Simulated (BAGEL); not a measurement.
# doublet [B2Cl4]+: levels of theory compared

Aim: a comparison of 5 runs (UHF/3-21G, ROHF/6-31G*, ROHF/cc-pVDZ, UHF/6-31G*, UHF/cc-pVDZ) of doublet [B2Cl4]+. 

The calculation is run with BAGEL 1.2.2.

## Step 1: The structure to begin with

[B2Cl4]+ has 6 atoms, charge +1, and is taken as a doublet. SMILES of the parent species: `ClB(Cl)B(Cl)Cl`. Geometry: relaxed at PBE0-D4/def2-TZVP. That shape belongs to the parent species and isn't relaxed for this state.

Bond lengths: Cl1–B2 1.741 Å, B2–Cl3 1.741 Å, B2–B4 1.684 Å, B4–Cl5 1.741 Å, B4–Cl6 1.741 Å. Angles: Cl1–B2–Cl3 119.8°, Cl1–B2–B4 120.1°, Cl3–B2–B4 120.1°, B2–B4–Cl5 120.1°, B2–B4–Cl6 120.1°, Cl5–B4–Cl6 119.8°.

## Step 2: A single-point energy at UHF/3-21G (density fitting with cc-pvqz-jkfit) (run 1)

File input.json:

```json
{ "bagel": [

{
  "title": "molecule",
  "basis": "3-21g",
  "df_basis": "cc-pvqz-jkfit",
  "angstrom": true,
  "geometry": [
    { "atom": "Cl", "xyz": [   -1.123640,   -1.972940,   -0.236680 ] },
    { "atom": "B", "xyz": [   -0.193100,   -0.677670,    0.461210 ] },
    { "atom": "Cl", "xyz": [    0.337080,   -0.788660,    2.115680 ] },
    { "atom": "B", "xyz": [    0.193010,    0.677780,   -0.461090 ] },
    { "atom": "Cl", "xyz": [    1.665160,    0.711950,   -1.389680 ] },
    { "atom": "Cl", "xyz": [   -0.878510,    2.049540,   -0.489430 ] }
  ]
},
{ "title": "uhf", "charge": 1, "nopen": 1 },
{ "title": "print", "file": "orbitals.molden", "orbitals": true }

]}
```

Launch:

```
$ BAGEL_NUM_THREADS=1 BAGEL input.json > input.out
```

Output:

```text
* using 1 threads per process

  ===============================================================
  ===============================================================

  *** Geometry ***

  { "atom" : "Cl", "xyz" : [     -2.123372,     -3.728316,     -0.447260 ] },
  { "atom" : "B", "xyz" : [     -0.364906,     -1.280611,      0.871561 ] },
  { "atom" : "Cl", "xyz" : [      0.636989,     -1.490351,      3.998056 ] },
  { "atom" : "B", "xyz" : [      0.364736,      1.280819,     -0.871334 ] },
  { "atom" : "Cl", "xyz" : [      3.146696,      1.345391,     -2.626115 ] },
  { "atom" : "Cl", "xyz" : [     -1.660143,      3.873069,     -0.924889 ] },

  Number of auxiliary basis functions:      804

  Since a DF basis is specified, we compute 2- and 3-index integrals:
    o Being stored without compression. Storage requirement is 0.032 GB

  Number of basis functions:       70
  Number of electrons      :       78

    * METHOD: MOLECULE                             0.64

  *** Open-shell HF ***

  === Nuclear Repulsion ===
   424.8494089135

      * DIIS with orbital gradients will be used.

  === UHF iteration (3-21g) ===
      0      -1877.77663053          0.03215251           0.42
      1      -1877.88973240          0.02635819           0.41
      2      -1877.94302959          0.01660392           0.42
      3      -1877.98549662          0.00081642           0.40
      4      -1877.98590382          0.00021386           0.41
      5      -1877.98595068          0.00010171           0.40
      6      -1877.98596525          0.00004703           0.40
      7      -1877.98596817          0.00002105           0.40
      8      -1877.98596866          0.00000524           0.39
      9      -1877.98596867          0.00000273           0.41
     10      -1877.98596868          0.00000043           0.39
     11      -1877.98596868          0.00000008           0.40
     12      -1877.98596868          0.00000005           0.40
     13      -1877.98596868          0.00000004           0.40
     14      -1877.98596868          0.00000002           0.40
     15      -1877.98596868          0.00000001           0.41
     16      -1877.98596868          0.00000001           0.40
    * SCF iteration converged.

    * S^2 (UHF) is 0.7691

    * Permanent dipole moment:
           (    0.000067,    -0.000095,    -0.000081) a.u.

    * METHOD: UHF                                  7.18

    * METHOD: PRINT                                0.01

  ===============================================================
```

It took 8.1 s on 1 thread of Arm Neoverse V1, shared host; peak memory 0.17 GiB.

## Step 3: The energy at ROHF/6-31G(d) (density fitting with cc-pvqz-jkfit, spherical functions) (run 2)

File calc.json:

```json
{ "bagel" : [

{
  "title" : "molecule",
  "basis" : "6-31gs.json",
  "df_basis" : "cc-pvqz-jkfit",
  "angstrom" : true,
  "geometry" : [
    { "atom" : "Cl", "xyz" : [   -1.123640,   -1.972940,   -0.236680 ] },
    { "atom" : "B", "xyz" : [   -0.193100,   -0.677670,    0.461210 ] },
    { "atom" : "Cl", "xyz" : [    0.337080,   -0.788660,    2.115680 ] },
    { "atom" : "B", "xyz" : [    0.193010,    0.677780,   -0.461090 ] },
    { "atom" : "Cl", "xyz" : [    1.665160,    0.711950,   -1.389680 ] },
    { "atom" : "Cl", "xyz" : [   -0.878510,    2.049540,   -0.489430 ] }
  ]
},
{
  "title" : "rohf",
  "charge" : 1,
  "nopen" : 1
},
{
  "title" : "print",
  "file" : "orbitals.molden",
  "orbitals" : true
}

]}
```

The basis set 6-31G* is read from a file made from the Basis Set Exchange's data (not shown).

Launch:

```
$ BAGEL_NUM_THREADS=1 BAGEL calc.json > calc.out
```

Output:

```text
* using 1 threads per process

  ===============================================================
  ===============================================================

  *** Geometry ***

  { "atom" : "Cl", "xyz" : [     -2.123372,     -3.728316,     -0.447260 ] },
  { "atom" : "B", "xyz" : [     -0.364906,     -1.280611,      0.871561 ] },
  { "atom" : "Cl", "xyz" : [      0.636989,     -1.490351,      3.998056 ] },
  { "atom" : "B", "xyz" : [      0.364736,      1.280819,     -0.871334 ] },
  { "atom" : "Cl", "xyz" : [      3.146696,      1.345391,     -2.626115 ] },
  { "atom" : "Cl", "xyz" : [     -1.660143,      3.873069,     -0.924889 ] },

  Number of auxiliary basis functions:      804

  Since a DF basis is specified, we compute 2- and 3-index integrals:
    o Being stored without compression. Storage requirement is 0.064 GB

  Number of basis functions:      100
  Number of electrons      :       78

    * METHOD: MOLECULE                             0.83

  *** Open-shell HF ***

  === Nuclear Repulsion ===
   424.8494089135

      * DIIS with orbital gradients will be used.

  === ROHF iteration (6-31gs.json) ===
      0      -1886.91588512          0.02092874           0.60
      1      -1886.98724209          0.01615495           0.59
      2      -1887.01364212          0.01218029           0.59
      3      -1887.04519579          0.00084730           0.59
      4      -1887.04550115          0.00027337           0.59
      5      -1887.04562050          0.00012399           0.58
      6      -1887.04566120          0.00005885           0.59
      7      -1887.04567956          0.00002349           0.58
      8      -1887.04569306          0.00000572           0.63
      9      -1887.04570256          0.00000281           0.61
     10      -1887.04570322          0.00000086           0.62
     11      -1887.04570369          0.00000026           0.62
     12      -1887.04570375          0.00000011           0.61
     13      -1887.04570375          0.00000005           0.63
     14      -1887.04570375          0.00000002           0.64
     15      -1887.04570376          0.00000001           0.63
    * SCF iteration converged.

    * S^2 (ROHF) is 0.7500

    * Permanent dipole moment:
           (    0.000057,    -0.000082,    -0.000072) a.u.

    * METHOD: ROHF                                10.13

    * METHOD: PRINT                                0.03

  ===============================================================
```

Run time: 11 s. Hardware: 1 thread of Arm Neoverse V1, shared host; peak memory 0.25 GiB.

Runs 3 to 4 aren't shown in full; the table further down has their settings and results.

## Step 4: The energy at UHF/cc-pVDZ (density fitting with cc-pvqz-jkfit) (run 5)

File input.json:

```json
{ "bagel" : [

{
  "title" : "molecule",
  "basis" : "cc-pvdz.json",
  "df_basis" : "cc-pvqz-jkfit",
  "angstrom" : "true",
  "geometry" : [
    { "atom" : "Cl", "xyz" : [   -1.123640,   -1.972940,   -0.236680 ] },
    { "atom" : "B", "xyz" : [   -0.193100,   -0.677670,    0.461210 ] },
    { "atom" : "Cl", "xyz" : [    0.337080,   -0.788660,    2.115680 ] },
    { "atom" : "B", "xyz" : [    0.193010,    0.677780,   -0.461090 ] },
    { "atom" : "Cl", "xyz" : [    1.665160,    0.711950,   -1.389680 ] },
    { "atom" : "Cl", "xyz" : [   -0.878510,    2.049540,   -0.489430 ] }
  ]
},
{ "title" : "uhf", "charge" : 1, "nopen" : 1 },
{ "title" : "print", "file" : "orbitals.molden", "orbitals" : "true" }

]}
```

The basis set cc-pVDZ is read from a file made from the Basis Set Exchange's data (not shown).

Launch:

```
$ BAGEL_NUM_THREADS=1 BAGEL input.json > input.out
```

Output:

```text
* using 1 threads per process

  ===============================================================
  ===============================================================

  *** Geometry ***

  { "atom" : "Cl", "xyz" : [     -2.123372,     -3.728316,     -0.447260 ] },
  { "atom" : "B", "xyz" : [     -0.364906,     -1.280611,      0.871561 ] },
  { "atom" : "Cl", "xyz" : [      0.636989,     -1.490351,      3.998056 ] },
  { "atom" : "B", "xyz" : [      0.364736,      1.280819,     -0.871334 ] },
  { "atom" : "Cl", "xyz" : [      3.146696,      1.345391,     -2.626115 ] },
  { "atom" : "Cl", "xyz" : [     -1.660143,      3.873069,     -0.924889 ] },

  Number of auxiliary basis functions:      804

  Since a DF basis is specified, we compute 2- and 3-index integrals:
    o Being stored without compression. Storage requirement is 0.064 GB

  Number of basis functions:      100
  Number of electrons      :       78

    * METHOD: MOLECULE                             0.76

  *** Open-shell HF ***

  === Nuclear Repulsion ===
   424.8494089135

      * DIIS with orbital gradients will be used.

  === UHF iteration (cc-pvdz.json) ===
      0      -1887.04464659          0.01650980           0.61
      1      -1887.11422172          0.01353482           0.60
      2      -1887.13444634          0.01015915           0.59
      3      -1887.15603156          0.00072871           0.54
      4      -1887.15658903          0.00018817           0.56
      5      -1887.15663995          0.00006994           0.55
      6      -1887.15665013          0.00001808           0.55
      7      -1887.15665097          0.00000903           0.58
      8      -1887.15665128          0.00000359           0.58
      9      -1887.15665134          0.00000140           0.60
     10      -1887.15665134          0.00000073           0.57
     11      -1887.15665135          0.00000030           0.55
     12      -1887.15665135          0.00000010           0.56
     13      -1887.15665135          0.00000005           0.54
     14      -1887.15665135          0.00000002           0.56
     15      -1887.15665135          0.00000001           0.55
     16      -1887.15665135          0.00000000           0.55
    * SCF iteration converged.

    * S^2 (UHF) is 0.7717

    * Permanent dipole moment:
           (    0.000046,    -0.000070,    -0.000056) a.u.

    * METHOD: UHF                                 10.06

    * METHOD: PRINT                                0.03

  ===============================================================
```

Run time: 11 s. Hardware: 1 thread of Arm Neoverse V1, shared host; peak memory 0.24 GiB.

## Step 5: All runs side by side

| run | level | energy (Eh) | ⟨S²⟩ | wall time |
| --- | --- | --- | --- | --- |
| 1 | UHF/3-21G (density fitting with cc-pvqz-jkfit) | -1877.985969 | 0.769 | 8.1 s |
| 2 | ROHF/6-31G* (density fitting with cc-pvqz-jkfit, spherical functions) | -1887.045704 | 0.750 | 11 s |
| 3 | ROHF/cc-pVDZ (density fitting with cc-pvqz-jkfit) | -1887.151308 | 0.750 | 9.9 s |
| 4 | UHF/6-31G* (density fitting with cc-pvqz-jkfit, spherical functions) | -1887.051343 | 0.773 | 11 s |
| 5 | UHF/cc-pVDZ (density fitting with cc-pvqz-jkfit) | -1887.156651 | 0.772 | 11 s |

## Step 6: What came out

| quantity | value |
| --- | --- |
| run 5: total energy | -1887.15665 Eh |
| run 5: ⟨S²⟩ | 0.772 |

In words: All runs together took 52 s, the longest 11 s.
